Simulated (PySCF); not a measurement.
# CH7GeN: core binding energies at several levels of theory, part 2 of 2

PySCF 2.14.0. Atoms count from 0.

## (7) Core-electron binding energies: HF, X2C

Job settings and geometry (Å):

```
{"job": {"kind": "xps", "xc": "HF"}, "charge": 0, "multiplicity": 1}
C     -1.313176    -0.179095     0.395468
Ge     0.383669     0.666046    -0.045257
N      1.712311    -0.579551     0.237585
H     -2.139462     0.542504     0.318516
H     -1.277569    -0.574028     1.420710
H     -1.518572    -1.012067    -0.293296
H      0.697409     1.840941     0.902852
H      0.326739     1.214821    -1.497530
H      1.655352    -1.391774    -0.372222
H      2.653446    -0.201281     0.161016
```

With the program's defaults for keys left out, this is: delta-SCF UKS HF, pcX-2 on the ionised atom, pcseg-1 elsewhere, spin-free X2C.

The log of the run:

```text
ground state, core basis on atom 0 (C), 121 functions
  cycle   1  E = -2188.72461873  |g| = 2.99e-01
  cycle   2  E = -2188.75314247  |g| = 9.56e-02
  cycle   3  E = -2188.75565189  |g| = 4.46e-02
  cycle   4  E = -2188.75617933  |g| = 6.13e-03
  cycle   5  E = -2188.75619518  |g| = 1.27e-03
  cycle   6  E = -2188.75619648  |g| = 4.15e-04
  E(ground) = -2188.75619648 Eh
hole in C 1s of atom 0
  cycle   1  E = -2177.53449763  |g| = 1.49e+00
  cycle   2  E = -2177.89121243  |g| = 7.78e-01
  cycle   3  E = -2178.09127435  |g| = 9.85e-02
  cycle   4  E = -2178.09545086  |g| = 2.10e-02
  cycle   5  E = -2178.09601294  |g| = 1.40e-02
  cycle   6  E = -2178.09634930  |g| = 7.55e-03
  cycle   7  E = -2178.09648631  |g| = 2.03e-03
  cycle   8  E = -2178.09649543  |g| = 4.58e-04
  E(ion) = -2178.09649543 Eh   <S^2> = 0.7862   hole on atom = 1.000   binding energy = 290.065 eV
ground state, core basis on atom 2 (N), 121 functions
  cycle   1  E = -2188.77066627  |g| = 3.52e-02
  cycle   2  E = -2188.77083928  |g| = 7.24e-03
  cycle   3  E = -2188.77085303  |g| = 3.32e-03
  cycle   4  E = -2188.77085611  |g| = 6.95e-04
  cycle   5  E = -2188.77085638  |g| = 2.71e-04
  E(ground) = -2188.77085638 Eh
hole in N 1s of atom 2
  cycle   1  E = -2173.22799494  |g| = 1.84e+00
  cycle   2  E = -2173.64086126  |g| = 1.03e+00
  cycle   3  E = -2173.92021350  |g| = 1.07e-01
  cycle   4  E = -2173.92423951  |g| = 2.14e-02
  cycle   5  E = -2173.92479646  |g| = 1.17e-02
  cycle   6  E = -2173.92502121  |g| = 4.84e-03
  cycle   7  E = -2173.92505906  |g| = 1.72e-03
  cycle   8  E = -2173.92506390  |g| = 4.58e-04
  E(ion) = -2173.92506390 Eh   <S^2> = 0.7780   hole on atom = 1.000   binding energy = 403.975 eV
```

It took 4.6 s on 1 thread of Arm Neoverse V2, shared host; peak memory 0.46 GiB.

Binding energies by hole, beside the orbital energy of the ground state; the difference holds orbital relaxation and, for a density functional, its self-interaction error:

```tsv
hole	stands for	environment	ΔSCF (eV)	−ε (eV)	⟨S²⟩
C1s on C0	C0	methyl carbon bonded to Ge	290.07	305.4	0.786
N1s on N2	N2	nitrogen bonded to Ge, 2 H	403.97	423.0	0.778
```

## (8) Core-electron binding energies: SCAN, X2C

Same as in step 7 but for these lines:

```diff
@@ -1,2 +1,2 @@
-{"job": {"kind": "xps", "xc": "HF"}, "charge": 0, "multiplicity": 1}
+{"job": {"kind": "xps", "basis": "pcX-1"}, "charge": 0, "multiplicity": 1}
 C     -1.313176    -0.179095     0.395468
```

Level: delta-SCF UKS SCAN, pcX-1 on the ionised atom, pcseg-1 elsewhere, spin-free X2C.

The log of the run:

```text
ground state, core basis on atom 0 (C), 100 functions
  cycle   1  E = -2190.93186209  |g| = 5.57e-01
  cycle   2  E = -2190.80822516  |g| = 8.86e-01
  cycle   3  E = -2191.00203535  |g| = 9.23e-02
  cycle   4  E = -2191.00419866  |g| = 4.08e-02
  cycle   5  E = -2191.00459933  |g| = 7.54e-03
  cycle   6  E = -2191.00461670  |g| = 1.54e-03
  cycle   7  E = -2191.00461711  |g| = 4.97e-04
  E(ground) = -2191.14036722 Eh
hole in C 1s of atom 0
  cycle   1  E = -2179.77168240  |g| = 1.50e+00
  cycle   2  E = -2179.17481802  |g| = 1.74e+00
  cycle   3  E = -2180.29171087  |g| = 3.35e-01
  cycle   4  E = -2180.32403818  |g| = 1.76e-01
  cycle   5  E = -2180.33744821  |g| = 5.53e-02
  cycle   6  E = -2180.33891839  |g| = 5.88e-03
  cycle   7  E = -2180.33894400  |g| = 2.26e-03
  cycle   8  E = -2180.33894835  |g| = 9.42e-04
  cycle   9  E = -2180.33895090  |g| = 3.82e-04
  E(ion) = -2180.47371928 Eh   <S^2> = 0.7678   hole on atom = 1.000   binding energy = 290.254 eV
ground state, core basis on atom 2 (N), 100 functions
  cycle   1  E = -2191.00457538  |g| = 4.70e-02
  cycle   2  E = -2191.00374980  |g| = 7.23e-02
  cycle   3  E = -2191.00505216  |g| = 7.25e-03
  cycle   4  E = -2191.00505597  |g| = 5.47e-03
  cycle   5  E = -2191.00506086  |g| = 3.64e-04
  E(ground) = -2191.13901455 Eh
hole in N 1s of atom 2
  cycle   1  E = -2175.44957050  |g| = 1.85e+00
  cycle   2  E = -2174.88833147  |g| = 1.99e+00
  cycle   3  E = -2176.10005759  |g| = 3.66e-01
  cycle   4  E = -2176.14060452  |g| = 9.01e-02
  cycle   5  E = -2176.14401817  |g| = 4.52e-02
  cycle   6  E = -2176.14516672  |g| = 8.64e-03
  cycle   7  E = -2176.14521407  |g| = 1.98e-03
  cycle   8  E = -2176.14521426  |g| = 8.98e-04
  cycle   9  E = -2176.14521718  |g| = 2.58e-04
  E(ion) = -2176.27937962 Eh   <S^2> = 0.7653   hole on atom = 1.000   binding energy = 404.351 eV
```

Run time: 6.1 s. Hardware: 1 thread of Arm Neoverse V2, shared host; peak memory 0.46 GiB.

Binding energies by hole, beside the orbital energy of the ground state; the difference holds orbital relaxation and, for a density functional, its self-interaction error:

```tsv
hole	stands for	environment	ΔSCF (eV)	−ε (eV)	⟨S²⟩
C1s on C0	C0	methyl carbon bonded to Ge	290.25	273.3	0.768
N1s on N2	N2	nitrogen bonded to Ge, 2 H	404.35	385.1	0.765
```

## (9) X-ray photoelectron lines: SCAN, X2C

Same as in step 8 but for these lines:

```diff
@@ -1,2 +1,2 @@
-{"job": {"kind": "xps", "basis": "pcX-1"}, "charge": 0, "multiplicity": 1}
+{"job": {"kind": "xps", "basis": "def2-TZVP"}, "charge": 0, "multiplicity": 1}
 C     -1.313176    -0.179095     0.395468
```

With the program's defaults for keys left out, this is: delta-SCF UKS SCAN, def2-TZVP on the ionised atom, pcseg-1 elsewhere, spin-free X2C.

The log of the run:

```text
ground state, core basis on atom 0 (C), 107 functions
  cycle   1  E = -2190.94770067  |g| = 5.70e-01
  cycle   2  E = -2190.81740564  |g| = 9.06e-01
  cycle   3  E = -2191.02145870  |g| = 9.51e-02
  cycle   4  E = -2191.02376653  |g| = 4.10e-02
  cycle   5  E = -2191.02417705  |g| = 8.12e-03
  cycle   6  E = -2191.02419727  |g| = 1.72e-03
  cycle   7  E = -2191.02419928  |g| = 6.55e-04
  cycle   8  E = -2191.02419583  |g| = 1.30e-04
  E(ground) = -2191.16037526 Eh
hole in C 1s of atom 0
  cycle   1  E = -2179.78939431  |g| = 1.46e+00
  cycle   2  E = -2179.24164951  |g| = 1.58e+00
  cycle   3  E = -2180.27622260  |g| = 3.78e-01
  cycle   4  E = -2180.32768493  |g| = 1.75e-01
  cycle   5  E = -2180.34129069  |g| = 4.79e-02
  cycle   6  E = -2180.34243749  |g| = 6.27e-03
  cycle   7  E = -2180.34246599  |g| = 2.20e-03
  cycle   8  E = -2180.34246823  |g| = 1.00e-03
  cycle   9  E = -2180.34247050  |g| = 3.64e-04
  E(ion) = -2180.47748944 Eh   <S^2> = 0.7665   hole on atom = 1.000   binding energy = 290.696 eV
ground state, core basis on atom 2 (N), 107 functions
  cycle   1  E = -2191.03759547  |g| = 2.39e-02
  cycle   2  E = -2191.03757015  |g| = 2.50e-02
  cycle   3  E = -2191.03770058  |g| = 8.95e-03
  cycle   4  E = -2191.03771766  |g| = 2.01e-03
  cycle   5  E = -2191.03771818  |g| = 8.04e-04
  cycle   6  E = -2191.03771732  |g| = 1.12e-04
  E(ground) = -2191.17245321 Eh
hole in N 1s of atom 2
  cycle   1  E = -2175.47530143  |g| = 1.80e+00
  cycle   2  E = -2174.95679851  |g| = 1.81e+00
  cycle   3  E = -2176.09087500  |g| = 4.19e-01
  cycle   4  E = -2176.15228998  |g| = 9.16e-02
  cycle   5  E = -2176.15609311  |g| = 4.10e-02
  cycle   6  E = -2176.15703798  |g| = 7.10e-03
  cycle   7  E = -2176.15707261  |g| = 2.17e-03
  cycle   8  E = -2176.15707354  |g| = 8.36e-04
  cycle   9  E = -2176.15707409  |g| = 2.82e-04
  E(ion) = -2176.29152389 Eh   <S^2> = 0.7645   hole on atom = 1.000   binding energy = 404.931 eV
```

Wall time 7.2 s (1 thread of Arm Neoverse V2, shared host); peak memory 0.46 GiB.

The holes in one table. −ε is the ground-state orbital energy:

```tsv
hole	stands for	environment	ΔSCF (eV)	−ε (eV)	⟨S²⟩
C1s on C0	C0	methyl carbon bonded to Ge	290.70	273.3	0.767
N1s on N2	N2	nitrogen bonded to Ge, 2 H	404.93	385.3	0.765
```

## (10) Core holes by ΔSCF: SCAN, non-relativistic

Same as in step 9 but for these lines:

```diff
@@ -1,2 +1,2 @@
-{"job": {"kind": "xps", "basis": "def2-TZVP"}, "charge": 0, "multiplicity": 1}
+{"job": {"kind": "xps", "x2c": false}, "charge": 0, "multiplicity": 1}
 C     -1.313176    -0.179095     0.395468
```

With the program's defaults for keys left out, this is: delta-SCF UKS SCAN, pcX-2 on the ionised atom, pcseg-1 elsewhere, non-relativistic.

The log of the run:

```text
ground state, core basis on atom 0 (C), 121 functions
  cycle   1  E = -2173.67465070  |g| = 5.97e-01
  cycle   2  E = -2173.54072026  |g| = 9.29e-01
  cycle   3  E = -2173.75315877  |g| = 1.04e-01
  cycle   4  E = -2173.75578810  |g| = 4.66e-02
  cycle   5  E = -2173.75630073  |g| = 9.31e-03
  cycle   6  E = -2173.75632137  |g| = 2.49e-03
  cycle   7  E = -2173.75632474  |g| = 9.41e-04
  cycle   8  E = -2173.75632470  |g| = 1.41e-04
  E(ground) = -2173.89037030 Eh
hole in C 1s of atom 0
  cycle   1  E = -2162.52546939  |g| = 1.50e+00
  cycle   2  E = -2161.93062535  |g| = 1.75e+00
  cycle   3  E = -2163.05153519  |g| = 3.22e-01
  cycle   4  E = -2163.08028629  |g| = 1.76e-01
  cycle   5  E = -2163.09369617  |g| = 5.41e-02
  cycle   6  E = -2163.09500706  |g| = 6.74e-03
  cycle   7  E = -2163.09503197  |g| = 3.17e-03
  cycle   8  E = -2163.09504177  |g| = 1.00e-03
  cycle   9  E = -2163.09504173  |g| = 4.95e-04
  E(ion) = -2163.22822465 Eh   <S^2> = 0.7680   hole on atom = 1.000   binding energy = 290.132 eV
ground state, core basis on atom 2 (N), 121 functions
  cycle   1  E = -2173.77071373  |g| = 4.84e-02
  cycle   2  E = -2173.77067547  |g| = 2.51e-02
  cycle   3  E = -2173.77067685  |g| = 2.53e-02
  cycle   4  E = -2173.77081074  |g| = 3.03e-03
  cycle   5  E = -2173.77081355  |g| = 8.85e-04
  cycle   6  E = -2173.77081450  |g| = 8.96e-05
  E(ground) = -2173.90331281 Eh
hole in N 1s of atom 2
  cycle   1  E = -2158.21503229  |g| = 1.85e+00
  cycle   2  E = -2157.65328976  |g| = 2.02e+00
  cycle   3  E = -2158.87851362  |g| = 3.46e-01
  cycle   4  E = -2158.91382900  |g| = 9.14e-02
  cycle   5  E = -2158.91738431  |g| = 4.31e-02
  cycle   6  E = -2158.91840886  |g| = 9.16e-03
  cycle   7  E = -2158.91845589  |g| = 2.33e-03
  cycle   8  E = -2158.91845972  |g| = 9.86e-04
  cycle   9  E = -2158.91846015  |g| = 2.97e-04
  E(ion) = -2159.05079101 Eh   <S^2> = 0.7657   hole on atom = 1.000   binding energy = 404.158 eV
```

It took 7.5 s on 1 thread of Arm Neoverse V2, shared host; peak memory 0.46 GiB.

Binding energies by hole, beside the orbital energy of the ground state; the difference holds orbital relaxation and, for a density functional, its self-interaction error:

```tsv
hole	stands for	environment	ΔSCF (eV)	−ε (eV)	⟨S²⟩
C1s on C0	C0	methyl carbon bonded to Ge	290.13	273.3	0.768
N1s on N2	N2	nitrogen bonded to Ge, 2 H	404.16	385.2	0.766
```

## (11) Results

What follows sums up all 2 parts.

| quantity | value |
| --- | --- |
| point group | C1 |
| rotational constants (main isotopes) | 12.99, 5.92, 4.46 GHz |
| C1s binding energies, SCAN/pcX-2 | C0 290.25 eV |
| N1s binding energies, SCAN/pcX-2 | N2 404.36 eV |
| C1s binding energies, B3LYP/pcX-2 | C0 290.33 eV |
| N1s binding energies, B3LYP/pcX-2 | N2 404.30 eV |
| C1s binding energies, PBE0/pcX-2 | C0 289.78 eV |
| N1s binding energies, PBE0/pcX-2 | N2 403.81 eV |
| C1s binding energies, PBE/pcX-2 | C0 289.42 eV |
| N1s binding energies, PBE/pcX-2 | N2 403.49 eV |
| C1s binding energies, HF/pcX-2 | C0 290.07 eV |
| N1s binding energies, HF/pcX-2 | N2 403.97 eV |
| C1s binding energies, SCAN/pcX-1 | C0 290.25 eV |
| N1s binding energies, SCAN/pcX-1 | N2 404.35 eV |
| C1s binding energies, SCAN/def2-TZVP | C0 290.70 eV |
| N1s binding energies, SCAN/def2-TZVP | N2 404.93 eV |
| C1s binding energies, SCAN/pcX-2, non-relativistic | C0 290.13 eV |
| N1s binding energies, SCAN/pcX-2, non-relativistic | N2 404.16 eV |

Single values in the summary come from the first run of each kind that ended normally (SCAN/pcX-2), which need not be the best level. Relaxing lowered the energy by 0.113 eV in 10 steps; the close pair that moved most is Ge1–N2, from 1.803 to 1.843 Å.
